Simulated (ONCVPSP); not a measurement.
# Pseudopotential generation for Be: ONCV, PBE

Task: generate the file, and judge it by its errors in other configurations, its logarithmic derivatives, its ghosts and its cutoff.

Program: ONCVPSP 4.0.1.1 (patched build). Reference atom: PBE, scalar-relativistic, spherical and spin-unpolarised. All values are calculated.

## (1) Settings

Typed settings, in words:

```
element                 : beryllium (Be, Z = 4)
type                    : optimised norm-conserving Vanderbilt (ONCV)
frozen core             : none
valence charge          : 4
reference configuration : 1s2 (charge +2)
partial waves           : 1s: rc 0.50 bohr, ncon 3, nbas 7, qcut 26.6 1/bohr, 2 projectors, debl 0.5 Ha; p scattering state at 0.15 Ha: rc 0.50 bohr, ncon 4, nbas 8, qcut 15.8 1/bohr, 3 projectors, debl 0.5 Ha; d scattering state at 0.31 Ha: rc 0.55 bohr, ncon 4, nbas 7, qcut 14.7 1/bohr, 2 projectors, debl 1.5 Ha
local potential         : polynomial inside 0.40 bohr (lpopt 3, dvloc0 0 Ha)
core correction         : not asked for
```

The outer shells as boxes (Hund's rule for the drawing; the calculation is spin-unpolarised):

```
1s [↑↓]
```

The nodes and maxima of the atom's own shells, from an earlier all-electron run, set the scale for the radii.

All-electron outer shells of the reference configuration (PBE, scalar-relativistic, ld1.x):

| shell | level (eV) | outermost node (bohr) | outermost maximum (bohr) |
| --- | --- | --- | --- |
| 1s | -132.28 | – | 0.27 |
| 2s | -20.89 | 0.58 | 1.67 |
| 2p | -17.34 | – | 1.49 |

## (2) Generating the potential

Contents of Be.dat:

```
# ATOM AND REFERENCE CONFIGURATION
# atsym  z   nc   nv     iexc    psfile
  Be 4.00    0    1        4      upf
#
#   n    l    f
    1    0    2.00
#
# PSEUDOPOTENTIAL AND OPTIMIZATION
# lmax
    2
#
#   l,   rc,      ep,       ncon, nbas, qcut
    0    0.50    0.00    3    7   26.60
    1    0.50    0.15    4    8   15.80
    2    0.55    0.31    4    7   14.70
#
# LOCAL POTENTIAL
# lloc, lpopt,  rc(5),   dvloc0
    4    3    0.40    0.00
#
# VANDERBILT-KLEINMAN-BYLANDER PROJECTORs
# l, nproj, debl
    0    2    0.50
    1    3    0.50
    2    2    1.50
#
# MODEL CORE CHARGE
# icmod, fcfact, rcfact
    0    0.00    0.00
#
# LOG DERIVATIVE ANALYSIS
# epsh1, epsh2, depsh
   -6.00    5.00    0.04
#
# OUTPUT GRID
# rlmax, drl
    6.00    0.01
#
# TEST CONFIGURATIONS
# ncnf
    4
# nvcnf
#   n    l    f
    2
    1    0    2.00
    2    0    2.00
#
    2
    1    0    2.00
    2    0    1.00
#
    2
    1    0    2.00
    2    0    1.50
#
    2
    1    0    2.00
    2    1    1.00
#
```

Run with:

```sh
oncvpsp.x < Be.dat > Be.out
```

The output, Be.out (without the consistency checks and plot data):

```text
ONCVPSP  (Optimized Norm-Conservinng Vanderbilt PSeudopotential)
scalar-relativistic version 4.0.1.1, modified

#   n    l    f        energy (Ha)
    1    0    2.00    -4.8612975E+00

Reference configufation results
  iterations    19
  all-electron total energy (Ha)   -1.36223199D+01

Begin loop to  construct optimized pseudo wave functions
and semi-local pseudopoentials for all angular momenta

WARNING wellstate: negative energy specified for n= 2 l=  0
WARNING scattering state with energy  0.25000000
WARNING will be used for the first projector

   Wellstate for l =  0  n =  3
     eigenvalue =   0.2500
     asymptotic potential =   0.7500
     half-point radius =  2.9290

Calculating optimized projector #   1

 for l=   0

    Fraction of norm inside rc  0.698413
    Optimizing pswf for qcut=  26.59 a_B^-1,  ecut= 353.41 Ha
    Residual kinetic energy error=  9.16D-08 Ha

    Energy error per electron        Cutoff
         Ha          eV             Ha
         0.01000     0.27211      156.59
         0.00100     0.02721      210.16
         0.00010     0.00272      255.17
         0.00001     0.00027      291.90

Calculating optimized projector #   2

 for l=   0

    Fraction of norm inside rc  0.014876
    Optimizing pswf for qcut=  26.59 a_B^-1,  ecut= 353.41 Ha
    Residual kinetic energy error=  6.40D-09 Ha

    Energy error per electron        Cutoff
         Ha          eV             Ha
         0.01000     0.27211       74.28
         0.00100     0.02721      138.82
         0.00010     0.00272      197.57
         0.00001     0.00027      247.48

   Wellstate for l =  1  n =  3
     eigenvalue =   0.1500
     asymptotic potential =   0.6500
     half-point radius =  3.4544

   Wellstate for l =  1  n =  3
     eigenvalue =   0.6500
     asymptotic potential =   1.1500
     half-point radius =  2.3338

   Wellstate for l =  1  n =  4
     eigenvalue =   1.1500
     asymptotic potential =   1.6500
     half-point radius =  3.5813

Calculating optimized projector #   1

 for l=   1

    Fraction of norm inside rc  0.008746
    Optimizing pswf for qcut=  15.80 a_B^-1,  ecut= 124.84 Ha
    Residual kinetic energy error=  6.93D-06 Ha

    Energy error per electron        Cutoff
         Ha          eV             Ha
         0.01000     0.27211       13.97
         0.00100     0.02721       39.27
         0.00010     0.00272       77.89
         0.00001     0.00027      117.84

Calculating optimized projector #   2

 for l=   1

    Fraction of norm inside rc  0.011365
    Optimizing pswf for qcut=  15.80 a_B^-1,  ecut= 124.84 Ha
    Residual kinetic energy error=  8.53D-06 Ha

    Energy error per electron        Cutoff
         Ha          eV             Ha
         0.01000     0.27211       16.63
         0.00100     0.02721       44.24
         0.00010     0.00272       83.68
         0.00001     0.00027      122.20

Calculating optimized projector #   3

 for l=   1

    Fraction of norm inside rc  0.009513
    Optimizing pswf for qcut=  15.80 a_B^-1,  ecut= 124.84 Ha
    Residual kinetic energy error=  8.52D-06 Ha

    Energy error per electron        Cutoff
         Ha          eV             Ha
         0.01000     0.27211       15.98
         0.00100     0.02721       42.58
         0.00010     0.00272       81.75
         0.00001     0.00027      122.05

   Wellstate for l =  2  n =  3
     eigenvalue =   0.3100
     asymptotic potential =   0.8100
     half-point radius =  2.5502

   Wellstate for l =  2  n =  4
     eigenvalue =   1.8100
     asymptotic potential =   2.3100
     half-point radius =  2.5907

Calculating optimized projector #   1

 for l=   2

    Fraction of norm inside rc  0.000377
    Optimizing pswf for qcut=  14.66 a_B^-1,  ecut= 107.50 Ha
    Residual kinetic energy error=  1.53D-07 Ha

    Energy error per electron        Cutoff
         Ha          eV             Ha
         0.01000     0.27211        4.86
         0.00100     0.02721        9.41
         0.00010     0.00272       20.58
         0.00001     0.00027       43.12

Calculating optimized projector #   2

 for l=   2

    Fraction of norm inside rc  0.001126
    Optimizing pswf for qcut=  14.66 a_B^-1,  ecut= 107.50 Ha
    Residual kinetic energy error=  4.87D-07 Ha

    Energy error per electron        Cutoff
         Ha          eV             Ha
         0.01000     0.27211        7.92
         0.00100     0.02721       14.80
         0.00010     0.00272       31.79
         0.00001     0.00027       59.77

Construct Vanderbilt / Kleinmman-Bylander projectors

B matrix Hermiticity error, ll=   0
   1   2   -2.4360E-04

  Orthonormal projector coefficients -2.0328E+01 -3.7833E+00

B matrix Hermiticity error, ll=   1
   1   2   -1.7053E-06
   1   3    3.2382E-06
   2   3    1.9132E-06

  Orthonormal projector coefficients -7.6501E+02 -7.7271E+01 -2.4003E+00

B matrix Hermiticity error, ll=   2
   1   2    2.8986E-07

  Orthonormal projector coefficients -3.5392E+02 -8.2363E-01

Pseudoatom total energy  -13.588287

Diagnostic tests using Vanderbilt-Kleinman-Bylander pseudopotentials
  1 or more projectors used as specified by nproj input data

   l    rcore       rmatch      e in        delta e   norm test  slope test

   0   0.5010261   0.5162383  -4.8612975  -0.0001224   1.0001221   1.0001575
   0   0.5010261   0.5162383   0.2500000  -0.0000727   1.0002868   1.0002868

   1   0.5010261   0.5162383   0.1500000   0.0014046   1.0002465   1.0002465
   1   0.5010261   0.5162383   0.6500000   0.0013305   1.0002563   1.0002563
   1   0.5010261   0.5162383   1.1500000   0.0012601   1.0002667   1.0002667

   2   0.5513508   0.5680910   0.3100000  -0.0028654   1.0002378   1.0002378
   2   0.5513508   0.5680910   1.8100000  -0.0031345   1.0002709   1.0002709

 Testing for bound ghosts
   n   l    E NL Schr. Eq   E Basis Diag.   E Cutoff

   1   0       -4.861420       -4.829815    747.31

       1                      -14.327785   1562.04  WARNING - GHOST(-)
   2   1       -0.636996        1.204977   1562.04

   3   2       -0.227800        3.683862    834.80

 Testing for highly-localized positive-energy ghosts
       l    <radius>/rc     E Basis Diag.   E Cutoff

       1        0.962671      527.379416   1562.04  WARNING - GHOST(+)

       2        0.989736       70.051772    834.80  WARNING - GHOST(+)

Test configuration 0

   n   l     f        eae           eps        diff
   1   0  2.0000   -4.86129754   -4.86141992   -1.22D-04

    Total energies and differences
      AE_ref= -1.36223199D+01  AE_tst= -1.36223199D+01  dif=  0.00D+00
      PS_ref= -1.35882867D+01  PS_tst= -1.35882867D+01  dif=  7.11D-15
      PSP excitation error= -7.11D-15

Test configuration 1

   n   l     f        eae           eps        diff
   1   0  2.0000   -3.90325919   -3.90401975   -7.61D-04
   2   0  2.0000   -0.20615309   -0.20616582   -1.27D-05

    Total energies and differences
      AE_ref= -1.36223199D+01  AE_tst= -1.46328711D+01  dif= -1.01D+00
      PS_ref= -1.35882867D+01  PS_tst= -1.45988737D+01  dif= -1.01D+00
      PSP excitation error=  3.58D-05

Test configuration 2

   n   l     f        eae           eps        diff
   1   0  2.0000   -4.32864212   -4.32920122   -5.59D-04
   2   0  1.0000   -0.50348368   -0.50350421   -2.05D-05

    Total energies and differences
      AE_ref= -1.36223199D+01  AE_tst= -1.42818952D+01  dif= -6.60D-01
      PS_ref= -1.35882867D+01  PS_tst= -1.42478776D+01  dif= -6.60D-01
      PSP excitation error=  1.56D-05

Test configuration 3

   n   l     f        eae           eps        diff
   1   0  2.0000   -4.10095771   -4.10164365   -6.86D-04
   2   0  1.5000   -0.34904321   -0.34906168   -1.85D-05

    Total energies and differences
      AE_ref= -1.36223199D+01  AE_tst= -1.44946650D+01  dif= -8.72D-01
      PS_ref= -1.35882867D+01  PS_tst= -1.44606586D+01  dif= -8.72D-01
      PSP excitation error=  2.68D-05

Test configuration 4

   n   l     f        eae           eps        diff
   1   0  2.0000   -4.34770286   -4.34774965   -4.68D-05
   2   1  1.0000   -0.36215739   -0.36214874    8.65D-06

    Total energies and differences
      AE_ref= -1.36223199D+01  AE_tst= -1.41382289D+01  dif= -5.16D-01
      PS_ref= -1.35882867D+01  PS_tst= -1.41041752D+01  dif= -5.16D-01
      PSP excitation error= -2.05D-05
```

It took 8.9 s on 1 thread of Neoverse-N1, shared host.

The projector energies used in the s channel were -4.861, 0.250 Ha; the program set a typed value aside.

All-electron and pseudo partial waves u(r) = r·R(r), from the program's wave files:

| r (bohr) | 1s AE | 1s PS |
| --- | --- | --- |
| 0.028 | 0.3691 | 0.2857 |
| 0.055 | 0.6510 | 0.5471 |
| 0.083 | 0.8798 | 0.7915 |
| 0.110 | 1.0481 | 0.9916 |
| 0.138 | 1.1782 | 1.1571 |
| 0.165 | 1.2689 | 1.2761 |
| 0.193 | 1.3319 | 1.3580 |
| 0.220 | 1.3693 | 1.4036 |
| 0.248 | 1.3877 | 1.4220 |
| 0.275 | 1.3897 | 1.4188 |
| 0.303 | 1.3787 | 1.4002 |
| 0.330 | 1.3579 | 1.3720 |
| 0.358 | 1.3281 | 1.3360 |
| 0.385 | 1.2932 | 1.2970 |
| 0.413 | 1.2521 | 1.2535 |
| 0.440 | 1.2091 | 1.2094 |
| 0.468 | 1.1620 | 1.1619 |
| 0.495 | 1.1151 | 1.1150 |
| 0.523 | 1.0655 | 1.0654 |
| 0.550 | 1.0175 | 1.0174 |
| 0.578 | 0.9679 | 0.9678 |
| 0.605 | 0.9207 | 0.9206 |
| 0.633 | 0.8726 | 0.8725 |
| 0.660 | 0.8275 | 0.8274 |
| 0.688 | 0.7820 | 0.7819 |
| 0.715 | 0.7396 | 0.7395 |

## (3) The configuration tests of the same run

The tests as a table, with energies relative to 1s2.

| valence configuration | charge | ΔE all-electron (eV) | error AE − PS (meV) |
| --- | --- | --- | --- |
| 1s2 2s2 | 0 | -27.498 | +1.0 |
| 1s2 2s1 | +1 | -17.948 | +0.4 |
| 1s2 2s1.5 | +0.5 | -23.738 | +0.7 |
| 1s2 2p1 | +1 | -14.039 | -0.6 |

## (4) Scattering by logarithmic derivatives

Taken from the files of the generation run. The phase is arctan(r·R′/R) of the radial function R, unwrapped, with energies in Ha. A pole is an energy at which the radial function vanishes at the test radius. The pseudo phase is shifted by a multiple of π to meet the all-electron one at the reference energy. Levels narrower than the energy grid can be missing from the poles. The last column is the largest difference on the grid between −0.5 and +0.5 Ha.

```tsv
channel	radius (bohr)	reference (Ha)	poles AE	poles PS	window around the reference with phases within 0.05 rad (Ha)	largest difference near zero (rad)
s	0.51	-4.86	1.40	1.40	the whole range	0.000
p	0.51	0.15	none	none	the whole range	0.000
d	0.56	0.31	none	none	the whole range	0.000
```

Phases (rad) along the scan:

| E (Ha) | p AE | p PS | s AE | s PS |
| --- | --- | --- | --- | --- |
| -5.96 | 0.727 | 0.727 | 2.246 | 2.246 |
| -5.40 | 0.690 | 0.690 | 2.153 | 2.153 |
| -4.84 | 0.650 | 0.651 | 2.070 | 2.070 |
| -4.28 | 0.608 | 0.608 | 1.998 | 1.998 |
| -3.72 | 0.561 | 0.561 | 1.933 | 1.933 |
| -3.16 | 0.510 | 0.510 | 1.877 | 1.877 |
| -2.60 | 0.455 | 0.455 | 1.826 | 1.826 |
| -2.04 | 0.395 | 0.396 | 1.780 | 1.780 |
| -1.48 | 0.331 | 0.331 | 1.739 | 1.739 |
| -0.92 | 0.262 | 0.263 | 1.701 | 1.701 |
| -0.36 | 0.189 | 0.189 | 1.666 | 1.666 |
| 0.20 | 0.111 | 0.112 | 1.634 | 1.634 |
| 0.76 | 0.030 | 0.031 | 1.603 | 1.603 |
| 1.32 | -0.053 | -0.053 | 1.575 | 1.575 |
| 1.88 | -0.138 | -0.138 | 1.548 | 1.548 |
| 2.44 | -0.224 | -0.224 | 1.522 | 1.522 |
| 3.00 | -0.309 | -0.309 | 1.497 | 1.497 |
| 3.56 | -0.392 | -0.392 | 1.472 | 1.472 |
| 4.12 | -0.472 | -0.472 | 1.448 | 1.448 |
| 4.68 | -0.549 | -0.548 | 1.424 | 1.424 |

## (5) Plane-wave cutoff and ghosts

Read off the output, the cutoffs (Ha) at which the residual kinetic energy of the hardest occupied pseudo-wave falls to 1 and 0.1 mHa per electron: 210 Ha and 255 Ha.

The program's own ghost test: GHOST(-) flagged for p at -389.9 eV; GHOST(+) flagged for p at 14350.7 eV, d at 1906.2 eV.

Cutoff (Ha) at which the first wave of each channel reaches a given error (Ha per electron):

| error | s | p | d |
| --- | --- | --- | --- |
| 1.0e-02 | 156.6 | 14.0 | 4.9 |
| 3.2e-03 | 184.4 | 24.4 | 6.8 |
| 1.0e-03 | 210.2 | 39.3 | 9.4 |
| 3.2e-04 | 233.7 | 57.7 | 13.6 |
| 1.0e-04 | 255.2 | 77.9 | 20.6 |
| 3.2e-05 | 274.6 | 97.9 | 30.3 |
| 1.0e-05 | 291.9 | 117.8 | 43.1 |

## (6) Results

```
                                                quantity                        value
  cutoffs for 1 and 0.1 mHa per electron, occupied waves            210 Ha and 255 Ha
                                            bound ghosts              p at -389.88 eV
                                          GHOST(+) flags  p at 14351 eV, d at 1906 eV
                            largest test error (AE − PS)        +1.0 meV, for 1s2 2s2
largest phase difference near zero energy, channels read                    0.000 rad
                 projector energies reset by the program          s: -4.861, 0.250 Ha
```

**Reading.** It has a bound ghost (p), a state that the atom doesn't have, and that rules the file out. By total energies transferability is very good: the largest error is 1.0 meV on 27.5 eV, for 1s2 2s2. Atomic tests can pass in spite of a ghost, since they solve only for the levels asked. By its cutoff, 210 Ha for the looser tolerance, it is very hard. Near zero energy the phases of the channels with partial waves agree within 0.001 rad. The program also flags highly localised states, GHOST(+) (p, d). All of this concerns the isolated atom, not yet a solid.
